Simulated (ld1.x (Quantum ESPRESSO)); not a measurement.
# Nd: generating and testing an ultrasoft potential

Task: generate the file, and judge it by its errors in other configurations, its logarithmic derivatives, its ghosts and its cutoff.

Program: ld1.x (Quantum ESPRESSO) 7.5. Reference atom: LDA (PW92), scalar-relativistic, spherical and spin-unpolarised. All values are calculated.

## Step 1: Starting point

The settings as typed:

```
element                 : neodymium (Nd, Z = 60)
type                    : ultrasoft
frozen core             : [Kr] 4d10
valence charge          : 14
reference configuration : 4f4 5s2 5p6 5d0 6s2 6p0
partial waves           : 5s (bound): rcut 1.90, rcutus 2.10 bohr; 6s (bound): rcut 1.90, rcutus 2.10 bohr; 5p (bound): rcut 2.35, rcutus 2.60 bohr; 6p (bound, empty): rcut 2.35, rcutus 2.60 bohr; 5d (bound, empty): rcut 2.40, rcutus 2.80 bohr; 5d channel at 0.75 Ry: rcut 2.40, rcutus 2.80 bohr; 4f (bound): rcut 1.35, rcutus 1.70 bohr; 4f channel at 1.1 Ry: rcut 1.35, rcutus 1.70 bohr
local potential         : all-electron potential smoothed inside 2.10 bohr (lloc = -1)
core correction         : a·sin(br)/r model core inside 0.90 bohr
augmentation charge     : PSQ, inside the norm-conserving radii
```

The outer shells as boxes (Hund's rule for the drawing; the calculation is spin-unpolarised):

```
[Kr] core
4d [↑↓][↑↓][↑↓][↑↓][↑↓]
4f [↑ ][↑ ][↑ ][↑ ][  ][  ][  ]
5s [↑↓]
5p [↑↓][↑↓][↑↓]
5d [  ][  ][  ][  ][  ]
6s [↑↓]
6p [  ][  ][  ]
```

An earlier all-electron run gives the scale for the radii.

All-electron outer shells of the reference configuration (LDA (PW92), scalar-relativistic, ld1.x):

```csv
shell,level (eV),outermost node (bohr),outermost maximum (bohr)
4p,-225.46,0.32,0.59
4d,-116.56,0.29,0.62
5s,-40.58,0.72,1.32
5p,-22.16,0.77,1.50
6s,-3.63,1.77,3.74
5d,-2.06,0.88,2.27
4f,-1.94,–,0.67
6p,-1.28,2.13,5.04
```

## Step 2: Generating the potential

File Nd.in:

```
 &input
   title='Nd', zed=60., rel=1, dft='PW', iswitch=3,
   config='[Xe] 4f4 5d0 6s2 6p0',
   nld=4, rlderiv=3.05, eminld=-5.0, emaxld=5.0, deld=0.02
 /
 &inputp
   pseudotype=3, tm=.true., lloc=-1, rcloc=2.10,
   nlcc=.true., rcore=0.90,
   which_augfun='PSQ', rmatch_augfun_nc=.true.,
   file_pseudopw='Nd.UPF', file_wfcaegen='ae.wfc', file_wfcncgen='nc.wfc', file_beta='beta', file_chi='chi', file_wfcusgen='us.wfc'
 /
8
5S  1  0   2.00   0.00  1.90  2.10  0.0
6S  2  0   2.00   0.00  1.90  2.10  0.0
5P  2  1   6.00   0.00  2.35  2.60  0.0
6P  3  1   0.00   0.00  2.35  2.60  0.0
5D  3  2   0.00   0.00  2.40  2.80  0.0
5D  3  2   0.00   0.75  2.40  2.80  0.0
4F  4  3   4.00   0.00  1.35  1.70  0.0
4F  4  3   0.00   1.10  1.35  1.70  0.0
 &test
   configts(1)='4f4 5s2 5p6 5d0 6s2 6p0'
 /
```

Launch:

```
$ ld1.x < Nd.in > Nd.out
```

Output in Nd.out (without the banner and most projector matrices):

```text
     Program LD1 v.7.5
     --------------------------- All-electron run ----------------------------

     Nd
     scalar relativistic calculation

     atomic number is 60.00
     dft =PW   lsd =0 sic =0 latt =0  beta=0.20 tr2=1.0E-14
     Exchange-correlation= PW
                           (   1   4   0   0   0   0   0)
     mesh =1257 r(mesh) = 100.04854 a.u. xmin = -7.00 dx = 0.01250
     1 Ry =  13.60569312 eV, c = 137.03599908

     n l     nl                  e(Ry)          e(Ha)          e(eV)
     1 0     1S 1( 2.00)     -3186.9325     -1593.4662    -43360.4251
     2 0     2S 1( 2.00)      -515.5423      -257.7711     -7014.3100
     2 1     2P 1( 6.00)      -461.0799      -230.5399     -6273.3114
     3 0     3S 1( 2.00)      -111.8095       -55.9048     -1521.2458
     3 1     3P 1( 6.00)       -94.6329       -47.3165     -1287.5463
     4 0     4S 1( 2.00)       -22.2005       -11.1003      -302.0536
     4 1     4P 1( 6.00)       -16.5707        -8.2853      -225.4557
     3 2     3D 1(10.00)       -70.7455       -35.3727      -962.5415
     5 0     5S 1( 2.00)        -2.9824        -1.4912       -40.5769
     5 1     5P 1( 6.00)        -1.6290        -0.8145       -22.1639
     4 2     4D 1(10.00)        -8.5672        -4.2836      -116.5621
     4 3     4F 1( 4.00)        -0.1425        -0.0713        -1.9394
     5 2     5D 1( 0.00)        -0.1511        -0.0756        -2.0559
     6 0     6S 1( 2.00)        -0.2671        -0.1336        -3.6345
     6 1     6P 1( 0.00)        -0.0939        -0.0469        -1.2773

     final scf error:  2.0E-15 reached in  30 iterations

     Etot =  -19234.194584 Ry,   -9617.097292 Ha, -261694.548981 eV

     Ekin =   20467.362726 Ry,   10233.681363 Ha,  278472.656284 eV
     Encl =  -46729.321453 Ry,  -23364.660726 Ha, -635784.807535 eV
     Eh   =    7458.190375 Ry,    3729.095187 Ha,  101473.849495 eV
     Exc  =    -430.426232 Ry,    -215.213116 Ha,   -5856.247225 eV

     normalization and overlap integrals

     s(1S/1S) =  1.000000  <r> =   0.0236  <r2> =    0.0008  r(max) =   0.0151
     s(2S/2S) =  1.000000  <r> =   0.1010  <r2> =    0.0120  r(max) =   0.0857
     s(2P/2P) =  1.000000  <r> =   0.0888  <r2> =    0.0096  r(max) =   0.0693
     s(3S/3S) =  1.000000  <r> =   0.2667  <r2> =    0.0812  r(max) =   0.2449
     s(3P/3P) =  1.000000  <r> =   0.2647  <r2> =    0.0812  r(max) =   0.2389
     s(4S/4S) =  1.000000  <r> =   0.6076  <r2> =    0.4168  r(max) =   0.5659
     s(4P/4P) =  1.000000  <r> =   0.6435  <r2> =    0.4712  r(max) =   0.5875
     s(3D/3D) =  1.000000  <r> =   0.2418  <r2> =    0.0689  r(max) =   0.1956
     s(5S/5S) =  1.000000  <r> =   1.4712  <r2> =    2.4371  r(max) =   1.3240
     s(5P/5P) =  1.000000  <r> =   1.7308  <r2> =    3.4103  r(max) =   1.5003
     s(4D/4D) =  1.000000  <r> =   0.7075  <r2> =    0.5812  r(max) =   0.6176
     s(4F/4F) =  1.000001  <r> =   1.1268  <r2> =    1.8293  r(max) =   0.6657
     s(5D/5D) =  1.000000  <r> =   3.2834  <r2> =   13.3693  r(max) =   2.2663
     s(6S/6S) =  1.000000  <r> =   4.3755  <r2> =   21.7339  r(max) =   3.7365
     s(6P/6P) =  1.000000  <r> =   6.0387  <r2> =   41.7721  r(max) =   5.0438

     ------------------------ End of All-electron run ------------------------

     --------------------- Generating US pseudopotential ---------------------

      Generating local potential from pseudized AE potential:
      Matching radius rcloc =   2.1000

      Local pseudo, rcloc= 2.076 Estimated cut-off energy=     5.78 Ry

      Computing core charge for nlcc:

       r > 0.91 : true rho core
       r < 0.91 : rho core = a sin(br)/r    a=  33.13  b=   2.90

      Integrated core pseudo-charge :  13.92
      Wfc-us  5S rcutus= 2.076  Estimated cut-off energy=    12.34 Ry
      Wfc-us  6S rcutus= 2.076  Estimated cut-off energy=    23.56 Ry
      Wfc-us  5P rcutus= 2.600  Estimated cut-off energy=    12.51 Ry
      Wfc-us  6P rcutus= 2.600  Estimated cut-off energy=    22.76 Ry
      Wfc-us  5D rcutus= 2.803  Estimated cut-off energy=    14.36 Ry
      Wfc-us  5D rcutus= 2.803  Estimated cut-off energy=    18.95 Ry
      Wfc-us  4F rcutus= 1.700  Estimated cut-off energy=    54.86 Ry
      Wfc-us  4F rcutus= 1.700  Estimated cut-off energy=    90.53 Ry

     Q pseudized with Bessel functions
     Expected ecutrho=     315.4058 due to l1=  3   l2=  3

     ------------------- End of pseudopotential generation -------------------

     [... the all-electron block is printed once more ...]


     Computing logarithmic derivative in   3.04021
     Computing logarithmic derivative in   3.04021
     Computing the partial wave expansion
     R is outside the sphere for l=    0 j= 0.00
     R is outside the sphere for l=    0 j= 0.00
     R is outside the sphere for l=    1 j= 0.00
     R is outside the sphere for l=    1 j= 0.00
     R is outside the sphere for l=    2 j= 0.00
     R is outside the sphere for l=    2 j= 0.00
     R is outside the sphere for l=    3 j= 0.00
     R is outside the sphere for l=    3 j= 0.00

     ---------------------- Testing the pseudopotential ----------------------

     Nd
     scalar relativistic calculation

     atomic number is 60.00   valence charge is 14.00
     dft =PW   lsd =0 sic =0 latt =0  beta=0.20 tr2=1.0E-14
     mesh =1257 r(mesh) = 100.04854 xmin = -7.00 dx = 0.01250

     n l     nl             e AE (Ry)        e PS (Ry)    De AE-PS (Ry)
     4 3     4F   1( 4.00)       -0.14255       -0.14252       -0.00003
     1 0     5S   1( 2.00)       -2.98235       -2.98233       -0.00002
     2 1     5P   1( 6.00)       -1.62902       -1.62900       -0.00002
     3 2     5D   1( 0.00)       -0.15111       -0.15110       -0.00001
     2 0     6S   1( 2.00)       -0.26713       -0.26713       -0.00001
     3 1     6P   1( 0.00)       -0.09388       -0.09388       -0.00000

     eps = 4.9E-15  iter =  9

     Etot =  -19234.194584 Ry,   -9617.097292 Ha, -261694.548981 eV
     Etotps =  -147.131736 Ry,     -73.565868 Ha,   -2001.829246 eV

     Ekin =      32.099643 Ry,      16.049822 Ha,     436.737894 eV
     Encl =    -248.736167 Ry,    -124.368084 Ha,   -3384.227963 eV
     Ehrt =     101.606030 Ry,      50.803015 Ha,    1382.420458 eV
     Ecxc =     -51.198808 Ry,     -25.599404 Ha,    -696.595272 eV
     (Ecc =     -31.261003 Ry,     -15.630501 Ha,    -425.327613 eV)
     Epseu=      19.097567 Ry,       9.548784 Ha,     259.835637 eV

     ---------------------- End of pseudopotential test ----------------------
```

Wall time 3.1 s (1 thread of Neoverse-V1, shared host). This counts the later configuration tests of the new file too.

All-electron and pseudo partial waves u(r) = r·R(r), from the program's wave files:

| r (bohr) | 6s AE | 6s PS | 4f AE | 4f PS |
| --- | --- | --- | --- | --- |
| 0.140 | -0.0532 | -0.1090 | 0.1193 | 0.0007 |
| 0.280 | -0.0303 | -0.2090 | 0.4858 | 0.0106 |
| 0.420 | 0.1401 | -0.2921 | 0.7879 | 0.0474 |
| 0.560 | 0.1267 | -0.3523 | 0.9283 | 0.1263 |
| 0.700 | 0.0012 | -0.3863 | 0.9496 | 0.2469 |
| 0.840 | -0.1303 | -0.3933 | 0.9076 | 0.3886 |
| 0.980 | -0.2183 | -0.3751 | 0.8381 | 0.5179 |
| 1.120 | -0.2526 | -0.3353 | 0.7600 | 0.6025 |
| 1.260 | -0.2409 | -0.2784 | 0.6828 | 0.6274 |
| 1.400 | -0.1959 | -0.2093 | 0.6105 | 0.5999 |
| 1.540 | -0.1298 | -0.1326 | 0.5448 | 0.5446 |
| 1.680 | -0.0525 | -0.0521 | 0.4860 | 0.4860 |
| 1.820 | 0.0284 | 0.0289 | 0.4340 | 0.4340 |
| 1.960 | 0.1079 | 0.1080 | 0.3882 | 0.3882 |
| 2.100 | 0.1828 | 0.1828 | 0.3478 | 0.3478 |
| 2.240 | 0.2510 | 0.2510 | 0.3124 | 0.3124 |
| 2.380 | 0.3115 | 0.3115 | 0.2812 | 0.2812 |
| 2.520 | 0.3640 | 0.3640 | 0.2538 | 0.2538 |
| 2.660 | 0.4086 | 0.4086 | 0.2297 | 0.2297 |
| 2.800 | 0.4457 | 0.4457 | 0.2083 | 0.2083 |
| 2.940 | 0.4757 | 0.4757 | 0.1894 | 0.1894 |
| 3.080 | 0.4993 | 0.4993 | 0.1727 | 0.1727 |
| 3.220 | 0.5171 | 0.5171 | 0.1578 | 0.1578 |
| 3.360 | 0.5297 | 0.5297 | 0.1445 | 0.1445 |
| 3.500 | 0.5376 | 0.5376 | 0.1326 | 0.1326 |
| 3.640 | 0.5415 | 0.5415 | 0.1219 | 0.1219 |

[end of part 1 of 2]
